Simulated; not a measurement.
# Ni3BPt: magnetic order and moments, part 3 of 4

Aim, for Ni3BPt: relax the cell, then find which magnetic order is lowest.

DFT PBE, scalar-relativistic, plane waves, PAW for the base; runs at other levels say so in their headings and inputs. The steps go on from the part before. Steps at another level of theory say so in their titles or inputs.

**6. Start: large parallel starting moments**

input.yaml

```yaml
crystal:
  lattice:
    - [3.8400389662, 0.0, 0.0]
    - [0.0, 3.8400389662, 0.0]
    - [0.0, 0.0, 3.8400389662]
  atoms:
    - { symbol: Pt, position: [0.0, 0.0, 0.0] }
    - { symbol: B, position: [0.5, 0.5, 0.5] }
    - { symbol: Ni, position: [0.5, 0.5, 0.0], spin: 2.5 }
    - { symbol: Ni, position: [0.5, 0.0, 0.5], spin: 2.5 }
    - { symbol: Ni, position: [0.0, 0.5, 0.5], spin: 2.5 }
basis:
  ecutwfc: 420
kpoints:
  mp_grid: { grid: [10, 10, 10] }
hamiltonian:
  xc: pbe
scf:
  occupations: { method: gaussian, width: 0.1 }
  lower_state_search: "off"
output:
  forces: true
  stress: true
  eigenvalues: true
  populations: true
  write_density: true
  write_potential: true
  elf: true
  volumetric_format: npy
magnetization:
  spin_polarized: true
```

The run is started by

```console
dft run input.yaml --threads 1 --pin off --max-ram 2560MiB --backend cpu --events-out ev --progress --plain --runs-dir out
```

Log, shortened:

```text
Warning: RAYON_NUM_THREADS=1 ignored (pool sized by the plan → 1); use --threads N
[...]
Pseudopotentials: kind: paw
Pseudopotential: Pt, paw, valence charge 18, recommended cutoff 420 eV (normal), Pt.paw
Pseudopotential: B, paw, valence charge 3, recommended cutoff 420 eV (normal), B.paw
Pseudopotential: Ni, paw, valence charge 18, recommended cutoff 420 eV (normal), Ni.paw
Functional definition: PBE
[...]
Crystal: 5 atoms, lattice volume = 56.625 Å³
Basis set: ecut = 420 eV, 1141 PW (Γ), exchange–correlation on 54×54×54 points (8 copies of the dense FFT grid, shifted against one another)
[...]
WARN: the starting moments were not kept: the SCF closed with an absolute magnetisation of 2.1e-5 μB, where they sum to 7.5 μB in size (3 sites). That is at most 0.1 of that sum. Measured as dr2_m measures the in/out step, that magnetisation stands 2.4e-10 eV from none, at or under the [...]
  atom   4  Ni     0.00000000    -0.00000000     0.00000000
  atom   5  Ni     0.00000000    -0.00000000     0.00000000
[...]
--- Stress (GPa, compression-positive) ---
        0.001123      -0.000000       0.000000
       -0.000000       0.001123       0.000000
        0.000000      -0.000000       0.001123
  P = ⅓ Tr σ = 0.0011 GPa (0.011 kbar)
--- Band table (eV; the first three rows and the last of 112) ---
[...]
--- Löwdin populations: 5 sites ---
  site symbol       q [e]    m [muB]
     0     Pt     18.0054     0.0000
     1      B      3.9731     0.0000
     2     Ni     17.4590     0.0000
     3     Ni     17.4590     0.0000
     4     Ni     17.4590     0.0000
  spilling = 0.008592 (of n_electrons = 75.000000)
```

Run time: 86 s. Hardware: 1 thread of Arm Neoverse N1, shared host; peak memory 0.49 GiB.

Site by site:

```csv
atom,Löwdin electrons
Pt1,18.01
B2,3.97
Ni3,17.46
Ni4,17.46
Ni5,17.46
```

The Löwdin counts miss 0.64 of the 75 electrons, which the atomic orbitals do not span, so they are no charges.

Density in a lattice plane of the grid's cell (edges 3.84 and 3.84 Å, at 0.500 of the third edge), which holds B and Ni.

Ten even steps from '0' (0.11 e/Å³) to '9' (60.66 e/Å³):
```
000000000135753100000000
000000000012221000000000
000000000000000000000000
000000000000000000000000
000000000000000000000000
000000000000000000000000
000000000000000000000000
221000000000000000000012
753100000000000000000135
974100000000000000000147
753100000000000000000135
221000000000000000000012
000000000000000000000000
000000000000000000000000
000000000000000000000000
000000000000000000000000
000000000000000000000000
000000000012221000000000
000000000135753100000000
000000000147974100000000
```
Columns run along the first of these edges and rows up along the second, over one cell in 24 and 20 even steps from the bottom left corner. Atoms in the plane (fractional): B at (0.50, 0.50), Ni at (0.50, 0.00), Ni at (0.00, 0.50).

ELF in the same plane.

Ten even steps from ' ' (0.01) to '@' (0.73):
```
::::::::::..::::--++**##%%##**++--::::..::::::::
::::::::::::..::--====++**++====--::..::::::::::
::::::::::::::::::------==------::::::::::::::::
....::::::--::::::::::------::::::::::--::::::..
::::::::::----======================----::::::::
--::::::::::==++**##############**++==::::::::::
====----::::==**%%%%%%%%##%%%%%%%%**==::::----==
**++==------==##%%##++--::--++##%%##==------==++
%%##**==----==##%%**::      ::**%%##==----==**##
@@%%##++----==####++..      ..++####==----++##%%
%%##**==----==##%%**::      ::**%%##==----==**##
**++==------==##%%##++--::--++##%%##==------==++
====----::::==**%%%%%%%%##%%%%%%%%**==::::----==
--::::::::::==++**##############**++==::::::::::
::::::::::----======================----::::::::
....::::::--::::::::::------::::::::::--::::::..
::::::::::::::::::------==------::::::::::::::::
::::::::::::..::--====++**++====--::..::::::::::
::::::::::..::::--++**##%%##**++--::::..::::::::
::::::::::..::::==++##%%@@%%##++==::::..::::::::
```
Columns run along the first of these edges and rows up along the second, over one cell in 24 and 20 even steps from the bottom left corner. Atoms in the plane (fractional): B at (0.50, 0.50), Ni at (0.50, 0.00), Ni at (0.00, 0.50).

Both are smooth fields of the valence electrons: close to the nuclei they are not physical.

Maxima of ELF outside the ion cores: 0.65 beside B, off the lines to its neighbours, 0.8 Å from B.

Read-out: -6039.6023 eV/atom at zero smearing, pressure 0.00 GPa and no gap on the mesh. The moments have vanished. The log warns that the starting moments were lost.

**7. Start: ferrimagnetic in the cell, signs ++-**

input.yaml

```yaml
crystal:
  lattice:
    - [3.8400389662, 0.0, 0.0]
    - [0.0, 3.8400389662, 0.0]
    - [0.0, 0.0, 3.8400389662]
  atoms:
    - { symbol: Pt, position: [0.0, 0.0, 0.0] }
    - { symbol: B, position: [0.5, 0.5, 0.5] }
    - { symbol: Ni, position: [0.5, 0.5, 0.0], spin: 1.0 }
    - { symbol: Ni, position: [0.5, 0.0, 0.5], spin: 1.0 }
    - { symbol: Ni, position: [0.0, 0.5, 0.5], spin: -1.0 }
basis:
  ecutwfc: 420
kpoints:
  mp_grid: { grid: [10, 10, 10] }
hamiltonian:
  xc: pbe
scf:
  occupations: { method: gaussian, width: 0.1 }
  lower_state_search: "off"
output:
  forces: true
  stress: true
  eigenvalues: true
  populations: true
magnetization:
  spin_polarized: true
```

The run is started by

```console
dft run input.yaml --threads 1 --pin off --max-ram 2560MiB --backend cpu --events-out ev --progress --plain --runs-dir out
```

Log, shortened:

```text
Warning: RAYON_NUM_THREADS=1 ignored (pool sized by the plan → 1); use --threads N
[...]
[... 5 set-up lines as earlier in the session ...]
[...]
Crystal: 5 atoms, lattice volume = 56.625 Å³
Basis set: ecut = 420 eV, 1141 PW (Γ), exchange–correlation on 54×54×54 points (8 copies of the dense FFT grid, shifted against one another)
[...]
WARN: the starting moments were not kept: the SCF closed with an absolute magnetisation of 1.6e-5 μB, where they sum to 3 μB in size (3 sites). That is at most 0.1 of that sum. Measured as dr2_m measures the in/out step, that magnetisation stands 1.8e-10 eV from none, at or under the [...]
  atom   4  Ni    -0.00000000    -0.00000000     0.00000000
  atom   5  Ni    -0.00000000     0.00000000     0.00000000
[...]
--- Stress (GPa, compression-positive) ---
        0.001344      -0.000000       0.000000
       -0.000000       0.001267       0.000000
        0.000000       0.000000       0.001267
  P = ⅓ Tr σ = 0.0013 GPa (0.013 kbar)
--- Band table (eV; the first three rows and the last of 252) ---
[...]
--- Löwdin populations: 5 sites ---
  site symbol       q [e]    m [muB]
     0     Pt     18.0054    -0.0000
     1      B      3.9731    -0.0000
     2     Ni     17.4590    -0.0000
     3     Ni     17.4590    -0.0000
     4     Ni     17.4591    -0.0000
  spilling = 0.008592 (of n_electrons = 75.000000)
```

Wall time 2.9 min (1 thread of Arm Neoverse N1, shared host); peak memory 0.68 GiB.

This run gives -6039.6023 eV/atom at zero smearing, pressure 0.00 GPa and no gap on the mesh. The moments have vanished. The log warns that the starting moments were lost.

**8. Which state is lowest**

All runs keep the base geometry. Signs run over the atoms with starting moments. Energies are extrapolated to zero smearing. Site moments are spin moments in atom-centred spheres that scale with the neighbour distance.

```csv
start,ends,energy above the lowest (meV/atom),site moments (μB),gap on the mesh (eV),pressure (GPa),CPU time
no spin,non-magnetic (imposed),0.00,none,metal,0.0,13 s
large parallel starting moments,non-magnetic,0.00,none over 0.05,metal,0.0,86 s
"ferrimagnetic in the cell, signs ++-",non-magnetic,0.00,none over 0.05,metal,0.0,2.9 min
```

**9. Start: no spin polarisation, with r2SCAN**

input.yaml

```yaml
crystal:
  lattice:
    - [3.8400389662, 0.0, 0.0]
    - [0.0, 3.8400389662, 0.0]
    - [0.0, 0.0, 3.8400389662]
  atoms:
    - { symbol: Pt, position: [0.0, 0.0, 0.0] }
    - { symbol: B, position: [0.5, 0.5, 0.5] }
    - { symbol: Ni, position: [0.5, 0.5, 0.0] }
    - { symbol: Ni, position: [0.5, 0.0, 0.5] }
    - { symbol: Ni, position: [0.0, 0.5, 0.5] }
basis:
  ecutwfc: 500
kpoints:
  mp_grid: { grid: [10, 10, 10] }
hamiltonian:
  xc: r2scan
scf:
  occupations: { method: gaussian, width: 0.1 }
  lower_state_search: "off"
output:
  forces: true
  stress: true
  eigenvalues: true
```

The run is started by

```console
dft run input.yaml --threads 1 --pin off --max-ram 2560MiB --backend cpu --events-out ev --progress --plain --runs-dir out
```

Log, shortened:

```text
Warning: RAYON_NUM_THREADS=1 ignored (pool sized by the plan → 1); use --threads N
[...]
[... 1 set-up line as earlier in the session ...]
Pseudopotential: Pt, paw, valence charge 18, recommended cutoff 500 eV (meta_gga), Pt.paw
Pseudopotential: B, paw, valence charge 3, recommended cutoff 500 eV (meta_gga), B.paw
Pseudopotential: Ni, paw, valence charge 18, recommended cutoff 500 eV (meta_gga), Ni.paw
Functional definition: r2SCAN
[...]
Crystal: 5 atoms, lattice volume = 56.625 Å³
[...]
  atom   2  B      0.00000000     0.00000000     0.00000000
  atom   3  Ni     0.00000000    -0.00000000     0.00000000
  atom   4  Ni     0.00000000    -0.00000000     0.00000000
  atom   5  Ni     0.00000000     0.00000000     0.00000000
[...]
--- Stress (GPa, compression-positive) ---
       -6.160743       0.000000       0.000000
       -0.000000      -6.160743       0.000000
        0.000000       0.000000      -6.160743
  P = ⅓ Tr σ = -6.1607 GPa (-61.607 kbar)
--- Band table (eV; the first three rows and the last of 56) ---
[...]
```

It took 43 s on 1 thread of Arm Neoverse N1, shared host; peak memory 0.54 GiB.

Read-out: -6045.7875 eV/atom at zero smearing, pressure -6.16 GPa and no gap on the mesh.

[end of part 3 of 4]
